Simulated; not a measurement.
# Sc: which structure is lowest, part 2 of 2

Which of 2 starting structures gives the lowest energy for Sc? Each is relaxed alike.

DFT r2SCAN, scalar-relativistic, plane waves, PAW.

**6. Relaxing cell and atoms (candidate B)**

Input file input.yaml:

```yaml
crystal:
  lattice:
    - [3.1553832648, 0.0, 0.0]
    - [-1.5776916324, 2.732642066, 0.0]
    - [0.0, 0.0, 2.9483112381]
  atoms:
    - { symbol: Sc, position: [0.0, 0.0, 0.0] }
basis:
  ecutwfc: 500
kpoints:
  mp_grid: { grid: [21, 21, 18] }
hamiltonian:
  xc: r2scan
scf:
  occupations: { method: gaussian, width: 0.1 }
output:
  forces: true
  stress: true
  eigenvalues: true
relax:
  adjacent_minimum: "off"
  f_tol: 0.01
  max_steps: 80
  cell: { stress_tol: 0.05 }
```

Output:

```text
Warning: RAYON_NUM_THREADS=1 ignored (pool sized by the plan → 1); use --threads N
Engine: dft, x86_64-unknown-linux-gnu
Pseudopotentials: kind: paw
Pseudopotential: Sc, paw, valence charge 11, recommended cutoff 500 eV (meta_gga), Sc.paw
Functional definition: r2SCAN
  parameter k0 = 0.174
  parameter k1 = 0.065
  parameter a1 = 4.9479
  exchange = r2scan_x(k0 = k0, k1 = k1, a1 = a1)
  correlation = r2scan_c
Crystal: 1 atoms, lattice volume = 25.422 Å³
Basis set: ecut = 500 eV, 647 PW (Γ), exchange–correlation on 96×96×96 points (64 copies of the dense FFT grid, shifted against one another)
Bands: 10, of which v1, the nominal top of the filled ones, is band 6 counted from 1 (5 counted from 0)
Symmetry: 24 space group operations
Space group: P6/mmm (ITA 191), of the structure as read, at distance tolerance 2.9e-5 Å
k-points: 480 of 7938
Non-local potential: Sc, projectors of the file, l = 0: 3, l = 1: 2, l = 2: 3, l = 3: 1
PAW form: soft (Blöchl's): semilocal exchange-correlation on the pseudo side does not see the compensation charge
PAW frozen core: Sc, regenerated for the run's functional (the file was generated under x = pbe(κ = 0.804, μ = 0.2195149727645171), c = pbe(β = 0.06672455060314922))
PAW one-centre angular grid: Sc, 590 points (default); XC on 160 Gauss nodes
Initial density: superposition of atomic densities (neutral atoms: chi_scale 0, normalization atom), corrected by the library's trained network
Initial wavefunctions: pseudopotential atomic-orbital guess
Functional: x = r2scan, c = r2scan; τ floored in thin density (d = 2e-4 eV/Å³)
SCF iter   1: F=—  HF=-2140.138654 eV  |F-HF|=—  |Δ(HF+E_count)|=         —  Δρ=1.37e-2  dr2=5.23e-2  dr2_τ=2.74e-3  ethr=1.77e-3  ⟨swp⟩=4.3  Hψ=26622  notcnv=0
preconditioner: auto → none  [metal: Δε(μ)=0.007 eV  Ē_g=4.083 eV  σ=0.100 eV  W_gap=0.04  n_scr=8 (ndim 8)  ℏωp=12.8 eV  f_vac=0.000  D(μ)=2.00/eV (n_scr^D=20)  sad-step TF]
SCF iter   2: F=—  HF=-2140.149501 eV  |F-HF|=—  |Δ(HF+E_count)|=   1.08e-2  Δρ=5.90e-3  dr2=1.15e-2  dr2_τ=3.16e-4  ethr=4.75e-4  ⟨swp⟩=2.0  Hψ=10649  notcnv=0  defer=36
SCF iter   3: F=—  HF=-2140.147001 eV  |F-HF|=—  |Δ(HF+E_count)|=   2.50e-3  Δρ=7.69e-4  dr2=8.04e-5  dr2_τ=3.80e-5  ethr=1.05e-4  ⟨swp⟩=2.8  Hψ=8797  notcnv=0  defer=36
SCF iter   4: F=—  HF=-2140.147136 eV  |F-HF|=—  |Δ(HF+E_count)|=   1.34e-4  Δρ=1.95e-4  dr2=5.40e-6  dr2_τ=7.66e-7  ethr=7.31e-7  ⟨swp⟩=2.2  Hψ=7120  notcnv=0  defer=36
iter 5 did not close the SCF: its close was put off for the readings that it lacked (scf_convergence_deferred on its scf_iter line)
SCF iter   5: F=-2140.147143 eV  HF=-2140.147143 eV  |F-HF|=8.37e-8  |Δ(HF+E_count)|=   7.01e-6  Δρ=2.68e-5  dr2=9.07e-8  dr2_τ=1.21e-8  ethr=4.91e-8  ⟨swp⟩=3.0  Hψ=7463  notcnv=0  defer=36
SCF iter   6: F=-2140.147143 eV  HF=-2140.147143 eV  |F-HF|=4.31e-9  |Δ(HF+E_count)|=   9.59e-8  Δρ=6.68e-6  dr2=1.46e-8  dr2_τ=6.26e-10  ethr=8.24e-10  ⟨swp⟩=2.3  Hψ=15436  notcnv=0
SCF 1 converged in 6 iterations: F = -2140.147143 eV  dr2 = 1.46e-8
relax step   1: F+E_penalty+E_count = -2140.14714269 eV  Δ(F+E_penalty+E_count) = +0.000e0 eV  max|allowed force component| = 0.000e0 eV/Å  Δτ_max = 0.0000 Å  P = -0.555 GPa  Ω = 25.422 Å³  (6 SCF iters, dr2 threshold 1.00e-7 eV, accepted)
Crystal: 1 atoms, lattice volume = 25.093 Å³
Initial density: handed on by an earlier stage of this run
Initial wavefunctions: those handed on with the density
iter 1 solved again at ethr=5.21e-7 eV; its pass at ethr=3.10e-3 eV (dr2=5.73e-5 eV) is discarded
SCF iter   1: F=—  HF=-2140.145352 eV  |F-HF|=—  |Δ(HF+E_count)|=         —  Δρ=4.25e-4  dr2=4.98e-5  dr2_τ=1.04e-3  ethr=5.21e-7  ⟨swp⟩=2.0  Hψ=32317  notcnv=0
preconditioner: auto → none  [metal: Δε(μ)=0.003 eV  Ē_g=3.980 eV  σ=0.100 eV  W_gap=0.02  n_scr=8 (ndim 8)  ℏωp=12.8 eV  f_vac=0.000  D(μ)=2.17/eV (n_scr^D=20)]
SCF iter   2: F=—  HF=-2140.147807 eV  |F-HF|=—  |Δ(HF+E_count)|=   2.45e-3  Δρ=1.96e-4  dr2=9.15e-6  dr2_τ=9.69e-7  ethr=4.53e-7  ⟨swp⟩=2.0  Hψ=7594  notcnv=0
SCF iter   3: F=—  HF=-2140.147808 eV  |F-HF|=—  |Δ(HF+E_count)|=   9.65e-7  Δρ=1.02e-4  dr2=2.52e-6  dr2_τ=1.21e-7  ethr=8.32e-8  ⟨swp⟩=1.8  Hψ=6221  notcnv=0
SCF iter   4: F=—  HF=-2140.147809 eV  |F-HF|=—  |Δ(HF+E_count)|=   1.47e-6  Δρ=2.79e-5  dr2=3.35e-7  dr2_τ=1.01e-8  ethr=2.29e-8  ⟨swp⟩=3.0  Hψ=7546  notcnv=0
SCF iter   5: F=-2140.147809 eV  HF=-2140.147809 eV  |F-HF|=1.19e-8  |Δ(HF+E_count)|=   4.97e-8  Δρ=1.40e-5  dr2=4.54e-8  dr2_τ=1.76e-9  ethr=9.09e-10  ⟨swp⟩=4.9  Hψ=20553  notcnv=0
SCF 2 converged in 5 iterations: F = -2140.147809 eV  dr2 = 4.54e-8
relax step   2: F+E_penalty+E_count = -2140.14780906 eV  Δ(F+E_penalty+E_count) = -6.664e-4 eV  max|allowed force component| = 0.000e0 eV/Å  Δτ_max = 0.0000 Å  P = +0.082 GPa  Ω = 25.093 Å³  energy of the carried Pulay correction = +1.836e-4 eV  (5 SCF iters, dr2 threshold 1.00e-7 eV, accepted)
Crystal: 1 atoms, lattice volume = 25.127 Å³
iter 1 solved again at ethr=1.43e-7 eV; its pass at ethr=3.10e-3 eV (dr2=1.58e-5 eV) is discarded
SCF iter   1: F=—  HF=-2140.147789 eV  |F-HF|=—  |Δ(HF+E_count)|=         —  Δρ=2.18e-4  dr2=1.68e-5  dr2_τ=2.46e-5  ethr=1.43e-7  ⟨swp⟩=2.0  Hψ=31128  notcnv=0
preconditioner: auto → none  [metal: Δε(μ)=0.004 eV  Ē_g=3.972 eV  σ=0.100 eV  W_gap=0.02  n_scr=8 (ndim 8)  ℏωp=12.8 eV  f_vac=0.000  D(μ)=2.17/eV (n_scr^D=20)]
SCF iter   2: F=—  HF=-2140.147829 eV  |F-HF|=—  |Δ(HF+E_count)|=   4.00e-5  Δρ=3.80e-5  dr2=2.62e-7  dr2_τ=1.75e-7  ethr=1.43e-7  ⟨swp⟩=2.1  Hψ=6770  notcnv=0
SCF iter   3: F=-2140.147829 eV  HF=-2140.147829 eV  |F-HF|=1.81e-8  |Δ(HF+E_count)|=   7.61e-8  Δρ=1.23e-5  dr2=2.21e-8  dr2_τ=5.50e-9  ethr=7.21e-10  ⟨swp⟩=5.0  Hψ=22271  notcnv=0
SCF 3 converged in 3 iterations: F = -2140.147829 eV  dr2 = 2.21e-8
relax step   3: F+E_penalty+E_count = -2140.14782872 eV  Δ(F+E_penalty+E_count) = -1.966e-5 eV  max|allowed force component| = 0.000e0 eV/Å  Δτ_max = 0.0000 Å  P = -0.010 GPa  Ω = 25.127 Å³  energy of the carried Pulay correction = +1.632e-4 eV  (3 SCF iters, dr2 threshold 7.93e-8 eV, accepted)
Crystal: 1 atoms, lattice volume = 25.119 Å³
iter 1 solved again at ethr=6.53e-8 eV; its pass at ethr=3.10e-3 eV (dr2=7.18e-6 eV) is discarded
SCF iter   1: F=—  HF=-2140.147833 eV  |F-HF|=—  |Δ(HF+E_count)|=         —  Δρ=1.48e-4  dr2=7.80e-6  dr2_τ=7.20e-6  ethr=6.53e-8  ⟨swp⟩=2.0  Hψ=31130  notcnv=0
preconditioner: auto → none  [metal: Δε(μ)=0.005 eV  Ē_g=3.974 eV  σ=0.100 eV  W_gap=0.03  n_scr=8 (ndim 8)  ℏωp=12.8 eV  f_vac=0.000  D(μ)=2.18/eV (n_scr^D=20)]
SCF iter   2: F=—  HF=-2140.147840 eV  |F-HF|=—  |Δ(HF+E_count)|=   7.35e-6  Δρ=2.19e-5  dr2=5.71e-8  dr2_τ=7.92e-8  ethr=6.53e-8  ⟨swp⟩=2.2  Hψ=7150  notcnv=0
SCF iter   3: F=-2140.147840 eV  HF=-2140.147840 eV  |F-HF|=8.14e-9  |Δ(HF+E_count)|=   8.47e-8  Δρ=1.04e-5  dr2=1.24e-8  dr2_τ=2.19e-9  ethr=1.57e-10  ⟨swp⟩=5.0  Hψ=21846  notcnv=0
SCF 4 converged in 3 iterations: F = -2140.147840 eV  dr2 = 1.24e-8
relax step   4: F+E_penalty+E_count = -2140.14784010 eV  Δ(F+E_penalty+E_count) = -1.138e-5 eV  max|allowed force component| = 0.000e0 eV/Å  Δτ_max = 0.0000 Å  P = -0.013 GPa  Ω = 25.119 Å³  energy of the carried Pulay correction = +1.667e-4 eV  (3 SCF iters, dr2 threshold 1.73e-8 eV, accepted)
Initial wavefunctions: pseudopotential atomic-orbital guess (no wavefunctions were taken with the density)
iter 1 solved again at ethr=2.71e-9 eV; its pass at ethr=3.10e-3 eV (dr2=2.99e-7 eV) is discarded
SCF iter   1: F=—  HF=-2140.147677 eV  |F-HF|=—  |Δ(HF+E_count)|=         —  Δρ=3.56e-5  dr2=4.35e-8  dr2_τ=3.32e-7  ethr=2.71e-9  ⟨swp⟩=3.0  Hψ=40560  notcnv=0
preconditioner: auto → none  [metal: Δε(μ)=0.005 eV  Ē_g=3.974 eV  σ=0.100 eV  W_gap=0.03  n_scr=8 (ndim 8)  ℏωp=12.8 eV  f_vac=0.000  D(μ)=2.17/eV (n_scr^D=20)]
SCF iter   2: F=—  HF=-2140.147677 eV  |F-HF|=—  |Δ(HF+E_count)|=   7.47e-8  Δρ=1.77e-5  dr2=9.28e-9  dr2_τ=1.48e-8  ethr=3.96e-10  ⟨swp⟩=2.6  Hψ=7586  notcnv=0
SCF iter   3: F=—  HF=-2140.147677 eV  |F-HF|=—  |Δ(HF+E_count)|=   1.91e-8  Δρ=2.59e-6  dr2=7.31e-10  dr2_τ=2.47e-10  ethr=8.44e-11  ⟨swp⟩=3.0  Hψ=7718  notcnv=0
SCF iter   4: F=—  HF=-2140.147677 eV  |F-HF|=—  |Δ(HF+E_count)|=  2.17e-10  Δρ=4.17e-7  dr2=2.52e-11  dr2_τ=7.32e-12  ethr=6.64e-12  ⟨swp⟩=2.1  Hψ=7005  notcnv=0
SCF iter   5: F=-2140.147677 eV  HF=-2140.147677 eV  |F-HF|=0.00e0  |Δ(HF+E_count)|=  1.50e-11  Δρ=7.31e-8  dr2=9.38e-13  dr2_τ=1.23e-13  ethr=1.00e-12  ⟨swp⟩=4.8  Hψ=15414  notcnv=0
SCF 5 converged in 5 iterations: F = -2140.147677 eV  dr2 = 9.38e-13
relax step   5: F+E_penalty+E_count = -2140.14767681 eV  Δ(F+E_penalty+E_count) = +1.633e-4 eV  max|allowed force component| = 0.000e0 eV/Å  Δτ_max = 0.0000 Å  P = -0.016 GPa  Ω = 25.119 Å³  stress off target by 2.91e-2 GPa  SCF on the basis re-selected at this cell (its energy is not comparable with the rows above)  (5 SCF iters)
basis re-selected at this cell: Δ(F+E_penalty+E_count) = +1.633e-4 eV, ΔP = -0.003 GPa vs the last step (what re-selecting the basis moved, of the pressure what is left beyond the Pulay correction that the steps carried, after the strain that the cell walked since its last selection, with what the two solves' SCF thresholds leave and, on support functions, any second-order correction that the steps lacked; it is no measure of the basis error at this ecutwfc). This SCF's stress stands 2.91e-2 GPa from its target on what of the cell is left free (relax.cell.stress_tol is 5.00e-2 GPa) and its largest allowed force component is 0.00e0 eV/Å (relax.f_tol is 1.00e-2 eV/Å): within both
SCF converged after 5 iterations
Free energy (F): -2140.147677 eV
Harris-Foulkes:  -2140.147677 eV  (|F-HF|=0.00e0)
Internal energy: -2140.136811 eV  (E = F + TS)
E sigma→0 (E₀):  -2140.142244 eV
Entropy (-TS):   -0.010866 eV (-10.866 meV/atom)
Fermi energy:    9.131442 eV
--- Per-component energies (eV) ---
  E_band       = -184.068970
  E_kinetic    = 260.111640
  E_local      = -862.042342  (includes V_loc(G=0)·N_el)
  E_nonlocal   = 82.590923
  E_hartree    = 294.395642
  E_xc         = -99.774199
  E_vxc        = -141.006739  (∫ρ·V_xc dr)
  E_paw        = -964.220264  (= ΣΔE_a)
  E_vpaw       = -121.816040  (= ΣTr[D̂ρ^β])
  E_aug_tail   = 0.000005  (compensation charges beyond the density's cutoff)
  E_vtau       = 9.302305  (kinetic-family band-sum trace: ∫τ·v_τ [+ j·A + Jᵃ·Aᵃ] dr)
  E_ewald      = -850.959725
  E_core_change = -0.238492  (= ΣΔE_core)
  E_smearing   = -0.010866  (= −TS)
  E_closure    = 0.000000  (closes the sum)
  Σ components = -2140.147677   (vs F -2140.147677, Δ=0.00e0)
--- Forces (eV/Å), atoms counted from 1 ---
  atom   1  Sc    -0.00000000     0.00000000     0.00000000
  max |Σ_I F_I| component: 4.11e-33 eV/Å
--- Stress (GPa, compression-positive) ---
       -0.009938       0.000000       0.000000
        0.000000      -0.009938       0.000000
        0.000000       0.000000      -0.029125
  P = ⅓ Tr σ = -0.0163 GPa (-0.163 kbar)
--- Band table (eV; the first three rows and the last of 480) ---
  k-point 0: bands = ["-42.7291", "-20.1989", "-20.0667", "-20.0667", "3.7275", "8.8270", "10.8361", "10.8361", "13.1841", "13.1841"]
  k-point 1: bands = ["-42.7270", "-20.2160", "-20.0652", "-20.0652", "3.7940", "8.8655", "10.8497", "10.8497", "13.1291", "13.1291"]
  k-point 2: bands = ["-42.7210", "-20.2652", "-20.0608", "-20.0608", "3.9905", "8.9734", "10.8893", "10.8893", "12.9750", "12.9750"]
  k-point 479: bands = ["-42.5908", "-20.6529", "-20.3053", "-20.3053", "8.6594", "8.6594", "10.6596", "10.6596", "13.6067", "16.2647"]
--- Relaxed structure (4 steps of the walk, 4 accepted, 1 SCFs on fresh bases) ---
  F+E_penalty+E_count = -2140.14767681 eV   max|allowed force component| = 0.000e0 eV/Å   (the final SCF, on the basis selected at the relaxed cell)
  cell:  # Å, volume = 25.1191 Å³
    - [3.1439962277660167, 0.0, 0.0]
    - [-1.5719981138830084, 2.7227806026478163, 0.0]
    - [0.0, 0.0, 2.934330547314397]
  atoms:
    - { symbol: Sc, position: [0.0, 0.0, 0.0] }
```

Wall time 30 s (1 thread of an x86-64 CPU, shared host); peak memory 0.58 GiB.

The steps of the relaxation:

```csv
step,E - E(step 1) (eV/cell),largest force component (eV/Å),pressure (GPa),volume (Å³)
1,0.0000,0.0000,-0.55,25.42
2,-0.0007,0.0000,0.08,25.09
3,-0.0007,0.0000,-0.01,25.13
4,-0.0007,0.0000,-0.01,25.12
5,-0.0005,0.0000,-0.02,25.12
```

Step 1 is the start. Step 5 repeats the geometry before it on a plane-wave basis chosen anew for that cell, so its energy need not be comparable with the rows above.

|  | before | after | change |
| --- | --- | --- | --- |
| a (Å) | 3.155 | 3.144 | -0.4 % |
| b (Å) | 3.155 | 3.144 | -0.4 % |
| c (Å) | 2.948 | 2.934 | -0.5 % |
| volume (Å³/atom) | 25.42 | 25.12 | -1.2 % |
| shortest distance (Å) | 2.948 | 2.934 | -0.5 % |
| space group (0.01 Å) | P6/mmm | P6/mmm | same |

Forces and stress were held to the start's 24 operations: a distortion of lower symmetry was not tested.

**7. Ranking**

What follows sums up all 2 parts.

```
candidate                                      start  space group at the end  atoms  volume (Å³/atom)  energy above the lowest (meV/atom)  gap on the mesh (eV)
        A  beta-tungsten (A15) type (Pm-3n, No. 223)                   Pm-3n      8             25.73                                 0.0                  0.00
        B    simple hexagonal type (P6/mmm, No. 191)                  P6/mmm      1             25.12                               195.1                  0.00
```

In words: A (Pm-3n) is lowest, 195 meV/atom under B. The ranking holds among these candidates alone.
